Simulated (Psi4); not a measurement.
# CH2BrF (bromofluoromethane): levels of theory compared

We compute a comparison of 4 runs (BLYP/cc-pVDZ, PBE/cc-pVDZ, TPSS/cc-pVDZ, r2SCAN/cc-pVDZ) of CH2BrF (bromofluoromethane). 

Program for the calculation: Psi4 1.11.

### Step 1. The molecule

The species is CH2BrF (5 atoms), meant as a singlet with charge 0. As SMILES, `FCBr`. The C2–H4 distance was set to 1.632 Å, away from the relaxed value. At this shape a bond of the SMILES string is far longer than usual.

Bond lengths: F1–C2 1.352 Å, C2–Br3 1.935 Å, C2–H5 1.088 Å. Angles: F1–C2–Br3 110.7°, F1–C2–H5 109.8°, Br3–C2–H5 106.9°. A long bond or contact: C2–H4 1.632 Å.

### Step 2. Energy and gradient at BLYP/cc-pVDZ (run 1)

Contents of calc.in:

```
memory 1600 MB

molecule geom {
  F
  C 1 R2
  Br 2 R3 1 A3
  H 2 R4 1 A4 3 D4
  H 2 R5 1 A5 4 D5

  R2 = 1.351623
  R3 = 1.93491
  A3 = 110.6766
  R4 = 1.6322
  A4 = 109.75952
  D4 = 117.76104
  R5 = 1.088097
  A5 = 109.75704
  D5 = 124.4732
  symmetry c1
}

set {
  basis                cc-pVDZ
  puream               true
  e_convergence        1e-09
  d_convergence        1e-08
  scf_type             pk
  dft_radial_points    99
  dft_spherical_points 590
}

E, wfn = gradient('blyp', return_wfn=True)
```

Command:

```
$ psi4 calc.in calc.out -n 1
```

calc.out:

```text
[...]
  Running in c1 symmetry.
[...]
  Nuclear repulsion =  163.117469181227307
[...]
  Multiplicity = 1
[...]
  Nalpha       = 26
  Nbeta        = 26
[...]
    Number of basis functions: 65
[...]
   @RKS iter   1: -2712.99952744571829   -1.39649e+00   1.06859e-02 DIIS/ADIIS
[...]
   @RKS iter  12: -2713.19899065602158   -1.81899e-12   5.96766e-09 DIIS
[...]
  @RKS Final Energy: -2713.19899065602158
   => Energetics <=
    Nuclear Repulsion Energy =            163.1174691812273068
    One-Electron Energy =               -4097.9022160466265632
    Two-Electron Energy =                1329.3728800588974082
    DFT Exchange-Correlation Energy =    -107.7871238495201283
    Empirical Dispersion Energy =           0.0000000000000000
    VV10 Nonlocal Energy =                  0.0000000000000000
    Total Energy =                      -2713.1989906560215786
[...]
 Multipole Moments:
 ------------------------------------------------------------------------------------
     Multipole            Electronic (a.u.)      Nuclear  (a.u.)        Total (a.u.)
 ------------------------------------------------------------------------------------
 L = 1.  Multiply by 2.5417464519 to convert [e a0] to [Debye]
 Dipole X            :         -0.6421431            0.4553962           -0.1867468
 Dipole Y            :         -6.5326763            6.8867435            0.3540671
 Dipole Z            :          1.8866671           -1.6669911            0.2196760
 Magnitude           :                                                    0.4566130
[...]
  -Total Gradient:
     Atom            X                  Y                   Z
    ------   -----------------  -----------------  -----------------
       1       -0.003787449653    -0.003323199411     0.004827204624
       2       -0.065320915517    -0.027520337367    -0.017110521720
       3       -0.001301349391     0.011912989250    -0.005754113536
       4        0.066491995488     0.030439614131     0.025911090279
       5        0.003913645852    -0.011503860541    -0.007866507490
[...]
```

Wall time 24 s (1 thread of AMD EPYC 9R45 (Zen 5), shared host); peak memory 0.93 GiB.

### Step 3. A single-point energy at PBE/cc-pVDZ (run 2)

Contents of ch2brf.xyz:

```xyz
5
CH2BrF
F      0.358027     1.494173     0.451521
C     -0.178873     0.256773     0.365121
Br    -1.873773     0.310973    -0.566679
H      0.807700    -0.713600    -0.500400
H     -0.378573    -0.128027     1.363121
```

Contents of ch2brf_ase.py:

```python
import numpy as np
from ase.calculators.psi4 import Psi4
from ase.io import read

a = read('ch2brf.xyz')
calc = Psi4(atoms=a, method='pbe', basis='cc-pVDZ', memory='1600MB', num_threads=1, charge=0, multiplicity=1, label='calc', reference='rks')
calc.psi4.set_options({'puream': True, 'e_convergence': 1e-09, 'd_convergence': 1e-08, 'scf_type': 'pk', 'dft_radial_points': 99, 'dft_spherical_points': 590})
a.calc = calc

print(f'energy: {a.get_potential_energy():.6f} eV')
```

Command:

```
$ python ch2brf_ase.py
```

calc.dat:

```text
[...]
  Running in c1 symmetry.
[...]
  Nuclear repulsion =  163.117488730874044
[...]
  Multiplicity = 1
[...]
  Nalpha       = 26
  Nbeta        = 26
[...]
    Number of basis functions: 65
[...]
   @RKS iter   1: -2712.48148488660672   -1.40089e+00   1.04297e-02 DIIS/ADIIS
[...]
   @RKS iter  12: -2712.67069339694399   -3.18323e-12   5.09567e-09 DIIS
[...]
    Orbital Energies [Eh]
    ---------------------
    Doubly Occupied:
       1A   -481.031216     2A    -61.842580     3A    -55.757885
       4A    -55.754005     5A    -55.753850     6A    -24.302342
       7A    -10.056277     8A     -8.429061     9A     -6.307542
      10A     -6.293837    11A     -6.293314    12A     -2.505330
      13A     -2.501932    14A     -2.501538    15A     -2.491372
      16A     -2.491367    17A     -1.141443    18A     -0.743205
      19A     -0.602236    20A     -0.478196    21A     -0.435254
      22A     -0.425638    23A     -0.321682    24A     -0.299806
      25A     -0.262178    26A     -0.243947
[...]
  @RKS Final Energy: -2712.67069339694399
   => Energetics <=
    Nuclear Repulsion Energy =            163.1174887308740438
    One-Electron Energy =               -4097.9224908888927530
    Two-Electron Energy =                1329.3832646684381871
    DFT Exchange-Correlation Energy =    -107.2489559073634524
    Empirical Dispersion Energy =           0.0000000000000000
    VV10 Nonlocal Energy =                  0.0000000000000000
    Total Energy =                      -2712.6706933969439888
[...]
 Multipole Moments:
 ------------------------------------------------------------------------------------
     Multipole            Electronic (a.u.)      Nuclear  (a.u.)        Total (a.u.)
 ------------------------------------------------------------------------------------
 L = 1.  Multiply by 2.5417464519 to convert [e a0] to [Debye]
 Dipole X            :         -6.1570283            6.2930346            0.1360062
 Dipole Y            :          0.8013226           -1.1253569           -0.3240344
 Dipole Z            :         -2.7679349            3.0894578            0.3215229
 Magnitude           :                                                    0.4763118
[...]
```

On the terminal:

```text
energy: -73815.529395 eV
```

Run time: 11 s. Hardware: 1 thread of AMD EPYC 9R45 (Zen 5), shared host; peak memory 0.97 GiB.

Run 3 isn't shown in full; the table further down has it.

### Step 4. Energy and forces at r2SCAN/cc-pVDZ (run 4)

Contents of calc.py:

```python
import psi4

psi4.set_memory('1600 MB')
psi4.set_num_threads(1)
psi4.core.set_output_file('psi4.out', False)

molecule = psi4.geometry("""
0 1
F
C 1 1.351623
Br 2 1.93491 1 110.6766
H 2 1.6322 1 109.75952 3 117.76104
H 2 1.088097 1 109.75704 4 124.4732
units angstrom
symmetry c1
no_reorient
no_com
""")

psi4.set_options({
    'basis': 'cc-pVDZ',
    'puream': True,
    'e_convergence': 1e-09,
    'd_convergence': 1e-08,
    'scf_type': 'pk',
    'dft_radial_points': 99,
    'dft_spherical_points': 590,
})

energy_value, wavefunction = psi4.gradient('r2scan', molecule=molecule, return_wfn=True)
print('gradient / Eh bohr^-1')
print(energy_value.np.round(6))
print(f'energy = {wavefunction.energy():.10f} Eh')
```

Command:

```
$ python calc.py
```

psi4.out:

```text
[...]
  Running in c1 symmetry.
[...]
  Nuclear repulsion =  163.117469181227307
[...]
  Multiplicity = 1
[...]
  Nalpha       = 26
  Nbeta        = 26
[...]
    Number of basis functions: 65
[...]
   @RKS iter   1: -2712.95751564041666   -1.48149e+00   9.92289e-03 DIIS/ADIIS
[...]
   @RKS iter  12: -2713.11961190569309   -4.09273e-12   3.64315e-09 DIIS
[...]
  @RKS Final Energy: -2713.11961190569309
   => Energetics <=
    Nuclear Repulsion Energy =            163.1174691812273068
    One-Electron Energy =               -4098.1260925277347269
    Two-Electron Energy =                1329.6056952175983952
    DFT Exchange-Correlation Energy =    -107.7166837767844925
    Empirical Dispersion Energy =           0.0000000000000000
    VV10 Nonlocal Energy =                  0.0000000000000000
    Total Energy =                      -2713.1196119056930911
[...]
 Multipole Moments:
 ------------------------------------------------------------------------------------
     Multipole            Electronic (a.u.)      Nuclear  (a.u.)        Total (a.u.)
 ------------------------------------------------------------------------------------
 L = 1.  Multiply by 2.5417464519 to convert [e a0] to [Debye]
 Dipole X            :         -0.6216728            0.4553962           -0.1662766
 Dipole Y            :         -6.4559800            6.8867435            0.4307634
 Dipole Z            :          1.9265152           -1.6669911            0.2595240
 Magnitude           :                                                    0.5296770
[...]
  -Total Gradient:
     Atom            X                  Y                   Z
    ------   -----------------  -----------------  -----------------
       1       -0.003795222416    -0.001929724370    -0.008093433999
       2       -0.068199793216    -0.024458841156    -0.014376882322
       3       -0.001407594972     0.001139161846    -0.000603377034
       4        0.072640485792     0.034346710920     0.028908656462
       5        0.000877900036    -0.009112271068    -0.005815120612
[...]
```

The script printed:

```text
gradient / Eh bohr^-1
[[-0.003795 -0.00193  -0.008093]
 [-0.0682   -0.024459 -0.014377]
 [-0.001408  0.001139 -0.000603]
 [ 0.07264   0.034347  0.028909]
 [ 0.000878 -0.009112 -0.005815]]
energy = -2713.1196119057 Eh
```

Run time: 37 s. Hardware: 1 thread of AMD EPYC 9R45 (Zen 5), shared host; peak memory 1 GiB.

### Step 5. All runs side by side

```csv
run,level,task,energy (Eh),dipole moment (D),HOMO energy (eV),LUMO energy (eV),wall time
1,BLYP/cc-pVDZ,gradient,-2713.198991,1.16,-6.46,-1.89,24 s
2,PBE/cc-pVDZ,energy,-2712.670693,1.21,-6.64,-1.95,11 s
3,TPSS/cc-pVDZ,energy,-2713.128870,1.28,-6.82,-1.86,23 s
4,r2SCAN/cc-pVDZ,gradient,-2713.119612,1.35,-7.02,-1.88,37 s
```

### Step 6. Results

| quantity | value |
| --- | --- |
| run 4: total energy | -2713.11961 Eh |
| run 4: dipole moment | 1.35 D |
| run 4: HOMO energy | -7.02 eV |
| run 4: LUMO energy | -1.88 eV |
| run 4: HOMO–LUMO gap | 5.14 eV |
| run 4: largest force on an atom | 4.391 eV/Å |

**Reading.** The dipole moment (its size) runs from 1.16 D (BLYP/cc-pVDZ) to 1.35 D (r2SCAN/cc-pVDZ). The HOMO–LUMO gap runs from 4.58 eV (BLYP/cc-pVDZ) to 5.14 eV (r2SCAN/cc-pVDZ). Totals of different functionals can't be ranked against each other. All runs together took 96 s, the longest 37 s.
